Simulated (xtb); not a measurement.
# C2H5FGeSi (SMILES [F][GeH2][C]#C[SiH3]) at GFN2-xTB

Wanted: an optimisation with harmonic vibrations of C2H5FGeSi. 

Program for the calculation: xtb 6.7.1.

16 further runs of the same task are left out: 16 set aside as unsound or not needed.

## 1. The system as given

C2H5FGeSi has 10 atoms, charge 0, and is taken as a singlet. SMILES: `[F][GeH2][C]#C[SiH3]`. Geometry: a GFN2-xTB relaxation, a rough one for these elements and not checked as a minimum. The run starts from this shape.

Bond lengths: F1–Ge2 1.746 Å, Ge2–C3 1.897 Å, C3–C4 1.211 Å, C4–Si5 1.856 Å, Ge2–H6 1.499 Å, Ge2–H7 1.500 Å, Si5–H8 1.463 Å, Si5–H9 1.464 Å, Si5–H10 1.465 Å. Some angles: F1–Ge2–C3 105.7°, Ge2–C3–C4 178.8°, C3–C4–Si5 180.0°, F1–Ge2–H6 103.0°, F1–Ge2–H7 103.0°, C3–Ge2–H6 113.9°, C3–Ge2–H7 113.9°, C4–Si5–H8 107.9°, C4–Si5–H9 107.6°, C4–Si5–H10 107.2°.

## 2. An optimisation with harmonic vibrations at GFN2-xTB

xcontrol reads:

```
$chrg 0
$spin 0
$end
```

geom.xyz reads:

```xyz
10

F     -2.809040     0.110240    -1.776710
Ge    -1.152270     0.564250    -2.089510
C     -0.198680     0.150970    -0.502160
C      0.387980    -0.120990     0.521990
Si     1.287570    -0.537720     2.091270
H     -0.781960    -0.295410    -3.260880
H     -1.252180     2.033850    -2.372030
H      0.382870    -0.274840     3.210440
H      1.662930    -1.950970     2.025100
H      2.472780     0.320620     2.152490
```

Command:

```sh
$ xtb -I xcontrol --ohess vtight -P 1 -- geom.xyz > geom.out 2> xtb.err
```

Standard output:

```text
* xtb version 6.7.1
[...]
          :  # basis functions                  37          :
[...]
          :  # electrons                        28          :
[...]
          :  Hamiltonian                  GFN2-xTB          :
[...]
          :  net charge                          0          :
          :  unpaired electrons                  0          :
[...]
   *** convergence criteria satisfied after 13 iterations ***
[...]
   *** GEOMETRY OPTIMIZATION CONVERGED AFTER 4 ITERATIONS ***
[...]
   *** convergence criteria satisfied after 3 iterations ***
[...]
         ::                     SUMMARY                     ::
         :::::::::::::::::::::::::::::::::::::::::::::::::::::
         :: total energy             -15.186515719066 Eh    ::
         :: gradient norm              0.000041377821 Eh/a0 ::
         :: HOMO-LUMO gap              4.948064560074 eV    ::
         ::.................................................::
         :: SCC energy               -15.361618124519 Eh    ::
         :: -> isotropic ES            0.021218268719 Eh    ::
         :: -> anisotropic ES          0.000858544243 Eh    ::
         :: -> anisotropic XC          0.007919067095 Eh    ::
         :: -> dispersion             -0.005850665805 Eh    ::
         :: repulsion energy           0.175102405453 Eh    ::
         :: add. restraining           0.000000000000 Eh    ::
         :: total charge              -0.000000000000 e     ::
         :::::::::::::::::::::::::::::::::::::::::::::::::::::
[...]
        14        2.0000           -0.4248992             -11.5621 (HOMO)
        15                         -0.2430611              -6.6140 (LUMO)
[...]
     #   Z          covCN         q      C6AA      α(0)
     1   9          0.715    -0.275    12.051     4.099
     2  32          3.490     0.248   169.357    23.501
     3   6          1.878    -0.057    32.668     9.232
     4   6          1.863    -0.116    34.383     9.471
     5  14          3.636     0.458    98.684    19.054
     6   1          0.938     0.009     2.903     2.664
     7   1          0.938     0.009     2.903     2.664
     8   1          0.918    -0.090     5.228     3.576
     9   1          0.918    -0.092     5.284     3.595
    10   1          0.918    -0.094     5.352     3.618
[...]
molecular dipole:
                 x           y           z       tot (Debye)
 q only:        1.146       0.109       0.322
   full:        1.156       0.150       0.218       3.014
molecular quadrupole (traceless):
[...]
 projected vibrational frequencies (cm⁻¹)
eigval :       -0.00     0.00     0.00     0.00     0.00     0.00
eigval :       -2.73    72.64   105.98   173.88   241.85   296.55
eigval :      337.41   476.21   482.61   533.08   536.89   580.15
eigval :      672.34   760.56   769.89   775.79   776.59   803.79
eigval :     1955.13  2005.07  2223.56  2257.98  2266.83  2276.36
 reduced masses (amu)
    1:      9.17    2:     19.01    3:      6.90    4:      6.57    5:      6.64    6:     12.79
    7:      1.11    8:      8.18    9:      3.99   10:      5.99   11:      3.93   12:      8.59
[...]
         ::                  THERMODYNAMIC                  ::
         :::::::::::::::::::::::::::::::::::::::::::::::::::::
         :: total free energy         -15.172946603757 Eh   ::
         ::.................................................::
         :: total energy              -15.186515719070 Eh   ::
         :: zero point energy           0.048716030800 Eh   ::
         :: G(RRHO) w/o ZPVE           -0.035146915487 Eh   ::
         :: G(RRHO) contrib.            0.013569115313 Eh   ::
         :::::::::::::::::::::::::::::::::::::::::::::::::::::
[...]
          | TOTAL ENERGY              -15.186515719070 Eh   |
          | TOTAL ENTHALPY            -15.128069922109 Eh   |
          | TOTAL FREE ENERGY         -15.172946603757 Eh   |
          | GRADIENT NORM               0.000041419436 Eh/α |
[...]
```

Standard error:

```text
normal termination of xtb
```

It also wrote xtbopt.xyz:

```text
10
 energy: -15.186515719066 gnorm: 0.000041377821 xtb: 6.7.1 (unknown-commit)
F           -2.80758416270859        0.10995256861213       -1.77561279448069
Ge          -1.15255069371632        0.56416773508877       -2.08926300635454
C           -0.19921820000106        0.15104339261017       -0.50173824277283
C            0.38858394806180       -0.12054898704303        0.52192955829012
Si           1.28747874153968       -0.53773024306291        2.09130147062777
H           -0.78189294501175       -0.29474918054721       -3.26141009360935
H           -1.25254535813553        2.03337231035850       -2.37286499010943
H            0.38284202643045       -0.27491271498144        3.21053529692398
H            1.66212496619333       -1.95113302896034        2.02485535307766
H            2.47276167734798        0.32053814792536        2.15226744840732
```

It took 0.51 s on 1 thread of Arm Neoverse N1, shared host.

## 3. Results

At GFN2-xTB:

```
                      quantity                value
       total energy at the end         -15.18652 Eh
                 dipole moment               3.01 D
                   HOMO energy            -11.56 eV
                   LUMO energy             -6.61 eV
                 HOMO–LUMO gap              4.95 eV
             dispersion energy        -15.36 kJ/mol
mean polarisability (D4 model)           81.5 bohr³
    lowest harmonic wavenumber  3i cm⁻¹ (imaginary)
   highest harmonic wavenumber            2276 cm⁻¹
```

What this shows: At the final geometry: Bond lengths: F1–Ge2 1.745 Å, Ge2–C3 1.897 Å, C3–C4 1.211 Å, C4–Si5 1.856 Å, Ge2–H6 1.500 Å, Ge2–H7 1.500 Å, Si5–H8 1.463 Å, Si5–H9 1.464 Å, Si5–H10 1.465 Å. Some angles: F1–Ge2–C3 105.6°, Ge2–C3–C4 178.8°, C3–C4–Si5 179.9°, F1–Ge2–H6 103.1°, F1–Ge2–H7 103.1°, C3–Ge2–H6 113.9°, C3–Ge2–H7 113.9°, C4–Si5–H8 107.9°, C4–Si5–H9 107.6°, C4–Si5–H10 107.2°. 1 mode is imaginary (lowest 3i cm⁻¹); so small a value may be numerical noise or a very soft motion. Mulliken charges run from -0.28 on F1 to +0.46 on Si5.
